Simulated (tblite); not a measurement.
# AlSiPH6 (SMILES [SiH3][AlH][PH2]) at GFN1-xTB

Aim: the electronic atomisation energy of AlSiPH6 at GFN1-xTB, from 5 runs. 

The calculation is run with tblite 0.8.0.

10 further runs of the same task are left out: 10 set aside as unsound or not needed.

**1. The molecule**

AlSiPH6 has 9 atoms, charge 0, and is taken as a singlet. SMILES: `[SiH3][AlH][PH2]`. The shape was relaxed beforehand at GFN1-xTB. This is one conformer, not always the lowest.

Bond lengths: Si1–Al2 2.411 Å, Al2–P3 2.286 Å, Si1–H4 1.484 Å, Si1–H5 1.476 Å, Si1–H6 1.485 Å, Al2–H7 1.608 Å, P3–H8 1.408 Å, P3–H9 1.408 Å. Some angles: Si1–Al2–P3 122.1°, Si1–Al2–H7 120.5°, P3–Al2–H7 117.5°, Al2–Si1–H4 113.5°, Al2–Si1–H5 130.0°, Al2–Si1–H6 112.5°, Al2–P3–H8 94.3°, Al2–P3–H9 92.3°, H4–Si1–H5 98.9°, H4–Si1–H6 97.8°.

**2. The harmonic vibrations at GFN1-xTB**

start.xyz reads:

```xyz
9

Si    -0.868628     0.978187    -1.042810
Al     1.058121     0.072372     0.088266
P      0.876792    -1.109314     2.036780
H     -1.843479    -0.056416    -1.470489
H     -0.948635     1.866306    -2.219361
H     -1.763187     1.731196    -0.127439
H      2.536660     0.320200    -0.493928
H     -0.444225    -1.526086     1.784049
H      1.396570    -2.276454     1.444923
```

script.py reads:

```python
import json
import numpy as np
from tblite.interface import Calculator
from tblite.interface import symbols_to_numbers
from ase.data import atomic_masses

symbols = list(map(str, np.loadtxt("start.xyz", skiprows=2, usecols=0, dtype=str, ndmin=1)))
numbers = np.array(symbols_to_numbers(symbols))
positions = np.loadtxt("start.xyz", skiprows=2, usecols=(1, 2, 3), ndmin=2) / 0.5291772

tb = Calculator("GFN1-xTB", numbers, positions, charge=0, uhf=0)
tb.set("verbosity", 0)
tb.set("accuracy", 0.01)
result = tb.singlepoint()
h = 0.005  # bohr
n = positions.size
H, D = np.zeros((n, n)), np.zeros((n, 3))
for a in range(n):
    g, d = [], []
    for sign in (1, -1):
        x = positions.ravel().copy()
        x[a] += sign * h
        tb.update(x.reshape(-1, 3))
        y = tb.singlepoint()
        g.append(y.get('gradient').ravel())
        d.append(y.get('dipole'))
    H[a], D[a] = (g[0] - g[1]) / (2 * h), (d[0] - d[1]) / (2 * h)
mass = np.repeat(atomic_masses[numbers], 3)
H = (H + H.T) / 2 / np.sqrt(np.outer(mass, mass))
# project out translations and rotations
com = positions - atomic_masses[numbers] @ positions / atomic_masses[numbers].sum()
T = [np.tile(v, len(numbers)) for v in np.eye(3)] + [np.cross(com, v).ravel() for v in np.eye(3)]
U, sv, _ = np.linalg.svd((np.array(T) * np.sqrt(mass)).T)
Q = U[:, (sv > 1e-3 * sv.max()).sum():]
w, V = np.linalg.eigh(Q.T @ H @ Q)
freq = np.sign(w) * np.sqrt(np.abs(w)) * 5140.487
inten = (((Q @ V).T / np.sqrt(mass)) @ D) ** 2
inten = inten.sum(axis=1) * 974.88
print(f"E = {result.get('energy'):.8f} Eh, max gradient {np.abs(result.get('gradient')).max():.2e} Eh/bohr")
print("mode   frequency/cm^-1   IR/(km/mol)")
for i, (v, s) in enumerate(zip(freq, inten), 1):
    print(f"{i:4d} {v:14.2f} {s:14.3f}")
zpe = freq[freq > 0].sum() / 2 / 219474.63
print(f"imaginary modes: {(freq < -10).sum()}, zero-point energy {zpe:.6f} Eh = {zpe * 2625.4996:.4f} kJ/mol")
out = {k: np.asarray(result.get(k)).tolist() for k in ("energy", "gradient", "charges", "dipole", "orbital-energies", "orbital-occupations")}
out.update(symbols=symbols, positions=(positions * 0.529177210903).tolist(), frequencies=freq.tolist(), intensities=inten.tolist(), zpe=zpe)
json.dump(out, open("results.json", "w"))
```

Run with:

```sh
$ python script.py
```

Output:

```text
E = -8.99933117 Eh, max gradient 2.23e-05 Eh/bohr
mode   frequency/cm^-1   IR/(km/mol)
   1          62.64          1.140
   2          69.97         17.422
   3          90.65         16.390
   4         246.43        132.357
   5         312.05         51.579
   6         352.65          2.922
   7         360.63         12.027
   8         466.69         19.581
   9         505.62        159.702
  10         520.13         16.747
  11         650.65        852.498
  12         875.15        932.254
  13         902.17        225.508
  14         908.39        295.980
  15        1151.74         54.447
  16        1528.02        981.343
  17        2011.21        518.570
  18        2021.30        322.280
  19        2066.79        348.383
  20        2169.10        397.930
  21        2199.53        527.755
imaginary modes: 0, zero-point energy 0.044359 Eh = 116.4657 kJ/mol
```

Wall time 0.85 s (1 thread of Intel Xeon at 2.70GHz, shared host).

**3. The Al atom: the energy at GFN1-xTB**

script.py reads:

```python
# GFN1-xTB single point with ASE
import json
import numpy as np
from ase import Atoms
from tblite.ase import TBLite
from ase.units import Hartree
from ase.units import Debye

atoms = Atoms(
    symbols=["Al"],
    positions=[
        [0.000000, 0.000000, 0.000000],
    ],
)
start = atoms.get_positions()

atoms.calc = TBLite(
    method="GFN1-xTB",
    multiplicity=2,
    accuracy=0.1,
    spin_polarization=1.0,
)
print(f"Potential energy: {atoms.get_potential_energy() / Hartree:.6f} Eh")
print(f"Dipole: {np.linalg.norm(atoms.get_dipole_moment()) / Debye:.4f} D")
for a, q in zip(atoms, atoms.get_charges()):
    print(f"{a.symbol}{a.index + 1} {q:+.4f}")
json.dump(dict(energy=atoms.get_potential_energy(), forces=atoms.get_forces().tolist(), dipole=atoms.get_dipole_moment().tolist(), charges=atoms.get_charges().tolist(),
               symbols=atoms.get_chemical_symbols(), start=start.tolist(), final=atoms.positions.tolist()), open("results.json", "w"))
```

Run the same way, it converges to -1.08458 Eh (log not shown).

**4. The H atom: a single-point energy at GFN1-xTB**

calc.py reads:

```python
"""GFN1-xTB single point with ASE"""
import json
import numpy as np
from ase import Atoms
from ase.units import Bohr
from tblite.ase import TBLite
from ase.units import kJ, mol as mol_
from ase.units import Debye

atoms = Atoms(["H"], positions=Bohr * np.array([
    [0.000000, 0.000000, 0.000000],
]))
start = atoms.get_positions()

atoms.calc = TBLite(
    method="GFN1-xTB",
    charge=0,
    multiplicity=2,
    accuracy=0.1,
    spin_polarization=1.0,
    verbosity=0,
)
print(f"Potential energy: {atoms.get_potential_energy() / (kJ / mol_):.6f} kJ/mol")
print(f"Dipole: {np.linalg.norm(atoms.get_dipole_moment()) / Debye:.4f} D")
print("Charges:", np.round(atoms.get_charges(), 4))
json.dump(dict(energy=atoms.get_potential_energy(), forces=atoms.get_forces().tolist(), dipole=atoms.get_dipole_moment().tolist(), charges=atoms.get_charges().tolist(),
               symbols=atoms.get_chemical_symbols(), start=start.tolist(), final=atoms.positions.tolist()), open("results.json", "w"))
```

Run the same way, it converges to -0.43724 Eh (log not shown).

**5. The P atom: the energy at GFN1-xTB**

start.xyz reads:

```xyz
1

P      0.000000     0.000000     0.000000
```

job.py reads:

```python
import json
import numpy as np
from ase.io import read
from tblite.ase import TBLite
from ase.units import kJ, mol as mol_
from ase.units import Debye

system = read("start.xyz")
start = system.get_positions()

system.calc = TBLite(
    method="GFN1-xTB",
    charge=0,
    multiplicity=4,
    accuracy=0.1,
    spin_polarization=1.0,
)
print(f"Potential energy: {system.get_potential_energy() / (kJ / mol_):.6f} kJ/mol")
print(f"Dipole: {np.linalg.norm(system.get_dipole_moment()) / Debye:.4f} D")
for a, q in zip(system, system.get_charges()):
    print(f"{a.symbol}{a.index + 1} {q:+.4f}")
json.dump(dict(energy=system.get_potential_energy(), forces=system.get_forces().tolist(), dipole=system.get_dipole_moment().tolist(), charges=system.get_charges().tolist(),
               symbols=system.get_chemical_symbols(), start=start.tolist(), final=system.positions.tolist()), open("results.json", "w"))
```

Run the same way, it converges to -2.48848 Eh (log not shown).

**6. The Si atom: the energy at GFN1-xTB**

geom.xyz reads:

```xyz
1
start geometry
Si     0.000000     0.000000     0.000000
```

calc.py reads:

```python
import json
import numpy as np
from tblite.interface import Calculator
from tblite.interface import symbols_to_numbers

symbols = list(map(str, np.loadtxt("geom.xyz", skiprows=2, usecols=0, dtype=str, ndmin=1)))
numbers = np.array(symbols_to_numbers(symbols))
positions = np.loadtxt("geom.xyz", skiprows=2, usecols=(1, 2, 3), ndmin=2) / 0.52917721

calculator = Calculator("GFN1-xTB", numbers, positions, charge=0, uhf=2)
calculator.set("verbosity", 0)
calculator.set("accuracy", 0.1)
calculator.add("spin-polarization", 1.0)
sp = calculator.singlepoint()

print(f"E(total): {sp.get('energy') * 2625.4996:.8f} kJ/mol")
eps = np.atleast_2d(sp.get("orbital-energies")) * 27.211386
occ = np.atleast_2d(sp.get("orbital-occupations"))
filled = occ.sum(axis=0) if eps.shape[0] == 1 else occ[0]
homo = np.nonzero(filled > 0.5)[0].max()
print(f"HOMO {eps[0, homo]:.4f} eV")
if homo + 1 < eps.shape[1]:
    print(f"LUMO {eps[0, homo + 1]:.4f} eV, gap {eps[0, homo + 1] - eps[0, homo]:.4f} eV")
mu = sp.get("dipole") * 2.541746
print(f"dipole: {np.linalg.norm(mu):.4f} D, components " + " ".join(f"{c:.4f}" for c in mu))
q = sp.get("charges")
print("Charges:", " ".join(f"{s}{i + 1}={c:+.4f}" for i, (s, c) in enumerate(zip(symbols, q))))
out = {k: np.asarray(sp.get(k)).tolist() for k in ("energy", "gradient", "charges", "dipole", "orbital-energies", "orbital-occupations")}
out.update(symbols=symbols, positions=(positions * 0.529177210903).tolist())
json.dump(out, open("results.json", "w"))
```

Run the same way, it converges to -1.65220 Eh (log not shown).

**7. Outcome**

Level: GFN1-xTB.

| quantity | value |
| --- | --- |
| molecule: total energy | -8.99933 Eh |
| molecule: dipole moment | 1.69 D |
| molecule: HOMO energy | -10.62 eV |
| molecule: LUMO energy | -6.70 eV |
| molecule: HOMO–LUMO gap | 3.92 eV |
| molecule: largest force on an atom | 0.002 eV/Å |
| molecule: lowest harmonic wavenumber | 63 cm⁻¹ |
| molecule: highest harmonic wavenumber | 2200 cm⁻¹ |
| molecule: zero-point energy | 116.5 kJ/mol |
| Al atom: total energy | -1.08458 Eh |
| Al atom: dipole moment | 0.00 D |
| Al atom: largest force on an atom | 0.000 eV/Å |
| H atom: total energy | -0.43724 Eh |
| H atom: dipole moment | 0.00 D |
| H atom: largest force on an atom | 0.000 eV/Å |
| P atom: total energy | -2.48848 Eh |
| P atom: dipole moment | 0.00 D |
| P atom: largest force on an atom | 0.000 eV/Å |
| Si atom: total energy | -1.65220 Eh |
| Si atom: dipole moment | 0.00 D |
| Si atom: HOMO energy (as the program lists it) | -8.34 eV |
| Si atom: LUMO energy (as the program lists it) | -3.14 eV |
| Si atom: largest force on an atom | 0.000 eV/Å |
| electronic atomisation energy | 31.310 eV |

What this shows: Taking the molecule apart into free atoms costs 31.31 eV (3021 kJ/mol), before zero-point energy and without spin-orbit coupling. Tight-binding and semi-empirical models aren't fitted to free atoms, so this value can be far from the true one. All 21 modes (molecule) are real, so the shape is a minimum at this level. Mulliken charges (molecule) run from -0.17 on H7 to +0.21 on Al2.
